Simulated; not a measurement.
# CuPb4: a trial structure relaxed

The task: take a trial cell of CuPb4 to zero force and stress.

Program: an electronic-structure code. Level of theory: DFT PBE, scalar-relativistic, plane waves, PAW. These are calculated values, not measurements.

## Step 1: The system as given

It takes space group Im-3m (No. 229, cubic). Conventional cell: a = 6.387 Å, b = 6.387 Å, c = 6.387 Å, α = 90.00°, β = 90.00°, γ = 90.00°. Cu (site symmetry m-3m) is surrounded by 8 Pb at 2.77 Å. Pb (site symmetry -3m) is surrounded by 2 Cu at 2.77 Å.

Structure file:

```
CELL_PARAMETERS angstrom
-3.19339 3.19339 3.19339
3.19339 -3.19339 3.19339
3.19339 3.19339 -3.19339
ATOMIC_POSITIONS crystal
Cu 0.00000 0.00000 0.00000
Pb 0.50000 0.50000 0.50000
Pb 0.50000 0.00000 0.00000
Pb 0.00000 0.00000 0.50000
Pb 0.00000 0.50000 0.00000
```

A structure generator made this guess: species swapped into a database cell of Hg4Pt (Im-3m, No. 229), with Pb on the Hg sites and Cu on the Pt sites. Lengths come from tabulated atomic sizes and are only a guess.

## Step 2: The guess as it stands, on a coarse mesh

File input.yaml:

```yaml
crystal:
  lattice:
    - [-3.19338892, 3.19338892, 3.19338892]
    - [3.19338892, -3.19338892, 3.19338892]
    - [3.19338892, 3.19338892, -3.19338892]
  atoms:
    - { symbol: Cu, position: [0.0, 0.0, 0.0] }
    - { symbol: Pb, position: [0.5, 0.5, 0.5] }
    - { symbol: Pb, position: [0.5, 0.0, 0.0] }
    - { symbol: Pb, position: [0.0, 0.0, 0.5] }
    - { symbol: Pb, position: [0.0, 0.5, 0.0] }
basis:
  ecutwfc: 420
kpoints:
  mp_grid: { grid: [4, 4, 4] }
hamiltonian:
  xc: pbe
scf:
  occupations: { method: gaussian, width: 0.1 }
  lower_state_search: "off"
output:
  forces: true
  stress: true
  eigenvalues: true
```

Run with:

```console
dft run input.yaml --threads 1 --pin off --max-ram 2048MiB --backend cpu --events-out ev --progress --plain --runs-dir out
```

What it wrote, cut to the lines that bear on the results:

```text
[...]
SCF converged after 7 iterations
Free energy (F): -54249.252612 eV
[...]
E sigma→0 (E₀):  -54249.239940 eV
Entropy (-TS):   -0.025345 eV (-5.069 meV/atom)
Fermi energy:    11.455411 eV
[...]
--- Forces (eV/Å), atoms counted from 1 ---
  atom   1  Cu    -0.00000000     0.00000000     0.00000000
  atom   2  Pb     0.00000000    -0.00000000     0.00000000
  atom   3  Pb     0.00000000    -0.00000000     0.00000000
  atom   4  Pb     0.00000000    -0.00000000    -0.00000000
  atom   5  Pb     0.00000000    -0.00000000     0.00000000
[...]
--- Stress (GPa, compression-positive) ---
        8.499004      -0.000000       0.000000
        0.000000       8.499004       0.000000
       -0.000000      -0.000000       8.499004
  P = ⅓ Tr σ = 8.4990 GPa (84.990 kbar)
--- Band table (eV; the first three rows and the last of 8) ---
[...]
```

It took 3.5 s on 1 thread of Arm Neoverse V1, shared host; peak memory 0.39 GiB.

The probe gives pressure 8.5 GPa, largest force 0.00 eV/Å, gap on this mesh none (metal). A guess like this is first relaxed loosely on the coarse mesh.

## Step 3: A loose first relaxation

Edit input.yaml of step 2 so:

```diff
@@ -24 +24,6 @@
   eigenvalues: true
+relax:
+  adjacent_minimum: "off"
+  f_tol: 0.04
+  max_steps: 70
+  cell: { stress_tol: 0.4 }
```

Run with:

```console
dft run input.yaml --threads 1 --pin off --max-ram 2048MiB --backend cpu --events-out ev --progress --plain --runs-dir out
```

What it wrote:

```text
Warning: RAYON_NUM_THREADS=1 ignored (pool sized by the plan → 1); use --threads N
Engine: dft, aarch64-unknown-linux-gnu
Pseudopotentials: kind: paw
Pseudopotential: Cu, paw, valence charge 19, recommended cutoff 420 eV (normal), Cu.paw
Pseudopotential: Pb, paw, valence charge 14, recommended cutoff 420 eV (normal), Pb.paw
Functional definition: PBE
  parameter kappa = 0.804
  parameter beta = 0.06672455060314922
  exchange = pbe_x(kappa = kappa, mu = beta*pi^2/3)
  correlation = pbe_c(beta = beta)
Crystal: 5 atoms, lattice volume = 130.261 Å³
Basis set: ecut = 420 eV, 2491 PW (Γ), exchange–correlation on 80×80×80 points (8 copies of the dense FFT grid, shifted against one another)
Bands: 45, of which v1, the nominal top of the filled ones, is band 38 counted from 1 (37 counted from 0)
Symmetry: 48 space group operations
Space group: Im-3m (ITA 229), of the structure as read, at distance tolerance 5.1e-5 Å
k-points: 8 of 64
Non-local potential: Cu, projectors of the file, l = 0: 3, l = 1: 2, l = 2: 3, l = 3: 1
Non-local potential: Pb, projectors of the file, l = 0: 2, l = 1: 2, l = 2: 2, l = 3: 2
PAW form: soft (Blöchl's): semilocal exchange-correlation on the pseudo side does not see the compensation charge
PAW one-centre angular grid: Cu, 590 points (default); XC on 64 Gauss nodes
PAW one-centre angular grid: Pb, 590 points (default); XC on 64 Gauss nodes
Initial density: superposition of atomic densities (neutral atoms: chi_scale 0, normalization atom), corrected by the library's trained network
Initial wavefunctions: pseudopotential atomic-orbital guess
Functional: x = pbe(κ = 0.804, μ = 0.2195149727645171), c = pbe(β = 0.06672455060314922)
SCF iter   1: F=—  HF=-54249.252376 eV  |F-HF|=—  |Δ(HF+E_count)|=         —  Δρ=1.74e-3  dr2=6.09e-3  ethr=1.77e-3  ⟨swp⟩=9.1  Hψ=1642  notcnv=0  defer=2
preconditioner: auto → Resta (q_TF=auto, 2.488 Å⁻¹)  ε∞=4.1  [insulator: Δε(μ)=0.176 eV  Ē_g=15.088 eV  σ=0.100 eV  W_gap=0.52  n_scr=42 (ndim 8)  ℏωp=26.6 eV  f_vac=0.008  D(μ)=5.15/eV (n_scr^D=42)  ε∞_Penn≈4.1]
SCF iter   2: F=—  HF=-54249.252927 eV  |F-HF|=—  |Δ(HF+E_count)|=   5.51e-4  Δρ=6.34e-4  dr2=1.44e-3  ethr=8.12e-6  ⟨swp⟩=2.4  Hψ=686  notcnv=0  defer=2
SCF iter   3: F=—  HF=-54249.252682 eV  |F-HF|=—  |Δ(HF+E_count)|=   2.45e-4  Δρ=6.53e-4  dr2=4.15e-4  ethr=1.92e-6  ⟨swp⟩=2.0  Hψ=632  notcnv=0  defer=2
SCF iter   4: F=—  HF=-54249.252604 eV  |F-HF|=—  |Δ(HF+E_count)|=   7.79e-5  Δρ=1.11e-4  dr2=2.60e-5  ethr=5.54e-7  ⟨swp⟩=2.0  Hψ=629  notcnv=0  defer=2
SCF iter   5: F=—  HF=-54249.252610 eV  |F-HF|=—  |Δ(HF+E_count)|=   5.85e-6  Δρ=4.75e-5  dr2=4.53e-6  ethr=3.47e-8  ⟨swp⟩=2.0  Hψ=401  notcnv=0  defer=2
SCF iter   6: F=—  HF=-54249.252612 eV  |F-HF|=—  |Δ(HF+E_count)|=   2.45e-6  Δρ=1.31e-5  dr2=5.01e-7  ethr=6.04e-9  ⟨swp⟩=2.0  Hψ=448  notcnv=0  defer=2
SCF iter   7: F=-54249.252612 eV  HF=-54249.252612 eV  |F-HF|=4.15e-10  |Δ(HF+E_count)|=   1.02e-7  Δρ=3.29e-6  dr2=1.53e-8  ethr=1.33e-10  ⟨swp⟩=10.2  Hψ=1678  notcnv=0
SCF 1 converged in 7 iterations: F = -54249.252612 eV  dr2 = 1.53e-8
relax step   1: F+E_penalty+E_count = -54249.25261213 eV  Δ(F+E_penalty+E_count) = +0.000e0 eV  max|allowed force component| = 4.899e-29 eV/Å  Δτ_max = 0.0000 Å  P = +8.499 GPa  Ω = 130.261 Å³  (7 SCF iters, dr2 threshold 1.00e-7 eV, accepted)
Crystal: 5 atoms, lattice volume = 150.256 Å³
Basis set: ecut = 420 eV, 2899 PW (Γ), exchange–correlation on 80×80×80 points (8 copies of the dense FFT grid, shifted against one another)
Initial density: handed on by an earlier stage of this run
Initial wavefunctions: those handed on with the density
iter 1 solved again at ethr=1.15e-4 eV; its pass at ethr=3.10e-3 eV (dr2=8.62e-2 eV) is discarded
SCF iter   1: F=—  HF=-54249.736888 eV  |F-HF|=—  |Δ(HF+E_count)|=         —  Δρ=8.88e-3  dr2=8.39e-2  ethr=1.15e-4  ⟨swp⟩=1.5  Hψ=2198  notcnv=0
preconditioner: auto → LDOS  [metal: Δε(μ)=0.042 eV  Ē_g=14.593 eV  σ=0.100 eV  W_gap=0.24  n_scr=42 (ndim 8)  ℏωp=24.8 eV  f_vac=0.032  D(μ)=5.33/eV (n_scr^D=42)  β→1.0]
SCF iter   2: F=—  HF=-54249.752435 eV  |F-HF|=—  |Δ(HF+E_count)|=   1.55e-2  Δρ=1.37e-2  dr2=1.53e-1  ethr=1.12e-4  ⟨swp⟩=2.6  Hψ=726  notcnv=0
SCF iter   3: F=—  HF=-54249.722836 eV  |F-HF|=—  |Δ(HF+E_count)|=   2.96e-2  Δρ=1.38e-3  dr2=1.68e-3  ethr=1.12e-4  ⟨swp⟩=2.0  Hψ=743  notcnv=0  defer=6
SCF iter   4: F=—  HF=-54249.723699 eV  |F-HF|=—  |Δ(HF+E_count)|=   8.63e-4  Δρ=5.04e-4  dr2=2.99e-4  ethr=2.24e-6  ⟨swp⟩=3.0  Hψ=681  notcnv=0  defer=6
SCF iter   5: F=—  HF=-54249.723900 eV  |F-HF|=—  |Δ(HF+E_count)|=   2.01e-4  Δρ=5.02e-4  dr2=3.03e-4  ethr=3.98e-7  ⟨swp⟩=2.2  Hψ=609  notcnv=0  defer=6
SCF iter   6: F=—  HF=-54249.723896 eV  |F-HF|=—  |Δ(HF+E_count)|=   4.57e-6  Δρ=2.73e-4  dr2=9.01e-5  ethr=3.98e-7  ⟨swp⟩=2.2  Hψ=428  notcnv=0  defer=6
SCF iter   7: F=-54249.723885 eV  HF=-54249.723885 eV  |F-HF|=1.13e-8  |Δ(HF+E_count)|=   1.09e-5  Δρ=1.78e-5  dr2=4.37e-7  ethr=6.67e-10  ⟨swp⟩=8.9  Hψ=1955  notcnv=0
SCF 2 converged in 7 iterations: F = -54249.723885 eV  dr2 = 4.37e-7
relax step   2: F+E_penalty+E_count = -54249.72388471 eV  Δ(F+E_penalty+E_count) = -4.713e-1 eV  max|allowed force component| = 4.645e-28 eV/Å  Δτ_max = 0.0000 Å  P = +0.163 GPa  Ω = 150.256 Å³  energy of the carried Pulay correction = -3.621e-3 eV  (7 SCF iters, dr2 threshold 5.00e-7 eV, accepted)
Initial wavefunctions: pseudopotential atomic-orbital guess (no wavefunctions were taken with the density)
iter 1 solved again at ethr=9.51e-8 eV; its pass at ethr=3.10e-3 eV (dr2=7.13e-5 eV) is discarded
SCF iter   1: F=—  HF=-54249.717414 eV  |F-HF|=—  |Δ(HF+E_count)|=         —  Δρ=8.23e-4  dr2=3.22e-5  ethr=9.51e-8  ⟨swp⟩=3.1  Hψ=2544  notcnv=0
preconditioner: auto → LDOS  [metal: Δε(μ)=0.058 eV  Ē_g=14.534 eV  σ=0.100 eV  W_gap=0.31  n_scr=42 (ndim 8)  ℏωp=24.8 eV  f_vac=0.022  D(μ)=5.23/eV (n_scr^D=42)  β→1.0]
SCF iter   2: F=—  HF=-54249.727081 eV  |F-HF|=—  |Δ(HF+E_count)|=   9.67e-3  Δρ=2.86e-4  dr2=9.38e-5  ethr=4.29e-8  ⟨swp⟩=2.1  Hψ=659  notcnv=0
SCF iter   3: F=—  HF=-54249.727071 eV  |F-HF|=—  |Δ(HF+E_count)|=   9.89e-6  Δρ=1.51e-4  dr2=1.79e-5  ethr=4.29e-8  ⟨swp⟩=2.0  Hψ=653  notcnv=0
SCF iter   4: F=—  HF=-54249.727067 eV  |F-HF|=—  |Δ(HF+E_count)|=   4.17e-6  Δρ=5.13e-5  dr2=3.98e-6  ethr=2.39e-8  ⟨swp⟩=2.0  Hψ=651  notcnv=0
SCF iter   5: F=—  HF=-54249.727058 eV  |F-HF|=—  |Δ(HF+E_count)|=   8.90e-6  Δρ=2.73e-5  dr2=1.03e-6  ethr=5.31e-9  ⟨swp⟩=2.1  Hψ=461  notcnv=0
SCF iter   6: F=—  HF=-54249.727058 eV  |F-HF|=—  |Δ(HF+E_count)|=   1.35e-7  Δρ=4.59e-6  dr2=4.03e-8  ethr=1.37e-9  ⟨swp⟩=2.0  Hψ=417  notcnv=0
SCF iter   7: F=-54249.727058 eV  HF=-54249.727058 eV  |F-HF|=6.04e-10  |Δ(HF+E_count)|=   9.29e-9  Δρ=8.05e-7  dr2=1.22e-9  ethr=4.27e-12  ⟨swp⟩=4.5  Hψ=1512  notcnv=0
SCF 3 converged in 7 iterations: F = -54249.727058 eV  dr2 = 1.22e-9
relax step   3: F+E_penalty+E_count = -54249.72705766 eV  Δ(F+E_penalty+E_count) = -3.173e-3 eV  max|allowed force component| = 2.592e-28 eV/Å  Δτ_max = 0.0000 Å  P = +0.165 GPa  Ω = 150.256 Å³  stress off target by 1.65e-1 GPa  SCF on the basis re-selected at this cell (its energy is not comparable with the rows above)  (7 SCF iters)
basis re-selected at this cell: Δ(F+E_penalty+E_count) = -3.173e-3 eV, ΔP = +0.002 GPa vs the last step (what re-selecting the basis moved, of the pressure what is left beyond the Pulay correction that the steps carried, after the strain that the cell walked since its last selection, with what the two solves' SCF thresholds leave and, on support functions, any second-order correction that the steps lacked; it is no measure of the basis error at this ecutwfc). This SCF's stress stands 1.65e-1 GPa from its target on what of the cell is left free (relax.cell.stress_tol is 4.00e-1 GPa) and its largest allowed force component is 2.59e-28 eV/Å (relax.f_tol is 4.00e-2 eV/Å): within both
SCF converged after 7 iterations
Free energy (F): -54249.727058 eV
Harris-Foulkes:  -54249.727058 eV  (|F-HF|=6.04e-10)
Internal energy: -54249.700860 eV  (E = F + TS)
E sigma→0 (E₀):  -54249.713959 eV
Entropy (-TS):   -0.026197 eV (-5.239 meV/atom)
Fermi energy:    9.356588 eV
--- Per-component energies (eV) ---
  E_band       = -710.470031
  E_kinetic    = 1456.102373
  E_local      = -10738.210020  (includes V_loc(G=0)·N_el)
  E_nonlocal   = 1794.698337
  E_hartree    = 4613.155404
  E_xc         = -968.931464
  E_vxc        = -640.914597  (∫ρ·V_xc dr)
  E_paw        = -43295.079690  (= ΣΔE_a)
  E_vpaw       = -1808.458626  (= ΣTr[D̂ρ^β])
  E_aug_tail   = 0.000431  (compensation charges beyond the density's cutoff)
  E_ewald      = -7111.436231
  E_smearing   = -0.026197  (= −TS)
  E_closure    = 0.000000  (closes the sum)
  Σ components = -54249.727058   (vs F -54249.727058, Δ=0.00e0)
--- Forces (eV/Å), atoms counted from 1 ---
  atom   1  Cu     0.00000000    -0.00000000     0.00000000
  atom   2  Pb    -0.00000000     0.00000000    -0.00000000
  atom   3  Pb    -0.00000000     0.00000000     0.00000000
  atom   4  Pb    -0.00000000     0.00000000     0.00000000
  atom   5  Pb    -0.00000000     0.00000000    -0.00000000
  max |Σ_I F_I| component: 6.02e-28 eV/Å
--- Stress (GPa, compression-positive) ---
        0.165262       0.000000      -0.000000
       -0.000000       0.165262      -0.000000
       -0.000000       0.000000       0.165262
  P = ⅓ Tr σ = 0.1653 GPa (1.653 kbar)
--- Band table (eV; the first three rows and the last of 8) ---
  k-point 0: bands = ["-102.9323", "-60.3216", "-60.3216", "-60.3216", "-7.5516", "-7.5516", "-7.4388", "-7.4002", "-7.4002", "-7.3760", "-7.3760", "-7.3760", "-7.2374", "-7.2374", "-7.2374", "-7.2301", "-7.2301", "-7.2301", "-7.1289", "-7.1289", "-7.1289", "-6.9781", "-6.9781", "-6.9781", "-1.4857", "2.5644", "2.5644", "2.5644", "6.8598", "6.8598", "6.9667", "6.9667", "6.9667", "7.1770", "7.1770", "7.1770", "7.8816", "7.8816", "7.8816", "9.8965", "13.0203", "13.0203", "13.5217", "13.5217", "13.5217"]
  k-point 1: bands = ["-102.9323", "-60.3216", "-60.3216", "-60.3216", "-7.5226", "-7.4756", "-7.4024", "-7.3987", "-7.3742", "-7.3598", "-7.3312", "-7.3307", "-7.2626", "-7.2546", "-7.2397", "-7.2392", "-7.2189", "-7.2184", "-7.1644", "-7.1446", "-7.1439", "-7.0702", "-7.0228", "-7.0217", "-1.0894", "1.6520", "2.3000", "2.3016", "6.1836", "6.6193", "6.7574", "6.7872", "7.0423", "7.1524", "7.5487", "8.2398", "8.3569", "8.6465", "9.0784", "11.0499", "11.9508", "12.0827", "13.9147", "13.9805", "14.3565"]
  k-point 2: bands = ["-102.9323", "-60.3216", "-60.3216", "-60.3216", "-7.4578", "-7.4577", "-7.3356", "-7.3203", "-7.3195", "-7.3138", "-7.2782", "-7.2776", "-7.2660", "-7.2650", "-7.2617", "-7.2551", "-7.2452", "-7.2442", "-7.1845", "-7.1839", "-7.1811", "-7.1783", "-7.0873", "-7.0849", "-0.0472", "0.1670", "2.0787", "2.0830", "5.8763", "6.5312", "6.7149", "6.7644", "6.9816", "7.1436", "7.5736", "9.2379", "9.3214", "9.8455", "10.1467", "11.0304", "11.8909", "11.9955", "12.1696", "14.4558", "14.8561"]
  k-point 7: bands = ["-102.9323", "-60.3216", "-60.3216", "-60.3216", "-7.5278", "-7.5278", "-7.5278", "-7.3852", "-7.3852", "-7.3852", "-7.2544", "-7.2544", "-7.2544", "-7.2429", "-7.2429", "-7.2429", "-7.2162", "-7.2162", "-7.2162", "-7.1217", "-7.1217", "-7.1144", "-6.9702", "-6.9702", "0.6707", "0.6707", "0.6707", "4.0391", "4.7135", "5.6251", "5.6251", "6.4172", "6.4172", "6.4172", "7.2774", "7.2774", "10.0431", "10.0431", "10.0431", "14.2791", "14.2791", "14.2791", "14.8959", "15.9177", "15.9177"]
--- Relaxed structure (2 steps of the walk, 2 accepted, 1 SCFs on fresh bases) ---
  F+E_penalty+E_count = -54249.72705766 eV   max|allowed force component| = 2.592e-28 eV/Å   (the final SCF, on the basis selected at the relaxed cell)
  cell:  # Å, volume = 150.2558 Å³
    - [-3.3490666298500003, 3.3490666298500003, 3.3490666298500003]
    - [3.3490666298500003, -3.3490666298500003, 3.3490666298500003]
    - [3.3490666298500003, 3.3490666298500003, -3.3490666298500003]
  atoms:
    - { symbol: Cu, position: [2.120270230265713e-36, -1.1237432220408278e-35, -9.305630455055073e-36] }
    - { symbol: Pb, position: [0.5000000000000001, 0.5000000000000001, 0.5000000000000001] }
    - { symbol: Pb, position: [0.5000000000000001, 0.0, 0.0] }
    - { symbol: Pb, position: [0.0, 0.0, 0.5000000000000001] }
    - { symbol: Pb, position: [0.0, 0.5000000000000001, 0.0] }
```

Wall time 11 s (1 thread of Arm Neoverse V1, shared host); peak memory 0.41 GiB.

The steps of the relaxation:

```csv
step,energy from step 1 (eV/cell),largest force component (eV/Å),pressure (GPa),volume (Å³)
1,0.0000,0.0000,8.50,130.26
2,-0.4713,0.0000,0.16,150.26
3,-0.4744,0.0000,0.17,150.26
```

Step 1 is the start. Step 3 repeats the geometry before it on a plane-wave basis chosen anew for that cell, so its energy need not be comparable with the rows above.

Lengths and angles in the start's conventional setting:

|  | before | after | change |
| --- | --- | --- | --- |
| a (Å) | 6.387 | 6.698 | +4.9 % |
| b (Å) | 6.387 | 6.698 | +4.9 % |
| c (Å) | 6.387 | 6.698 | +4.9 % |
| volume (Å³/atom) | 26.05 | 30.05 | +15.3 % |
| shortest distance (Å) | 2.766 | 2.900 | +4.9 % |
| space group (0.01 Å) | Im-3m | Im-3m | same |

The run keeps the 48 symmetry operations of the start, so it could not have lowered the symmetry.

(Part 1 of 2 ends here.)
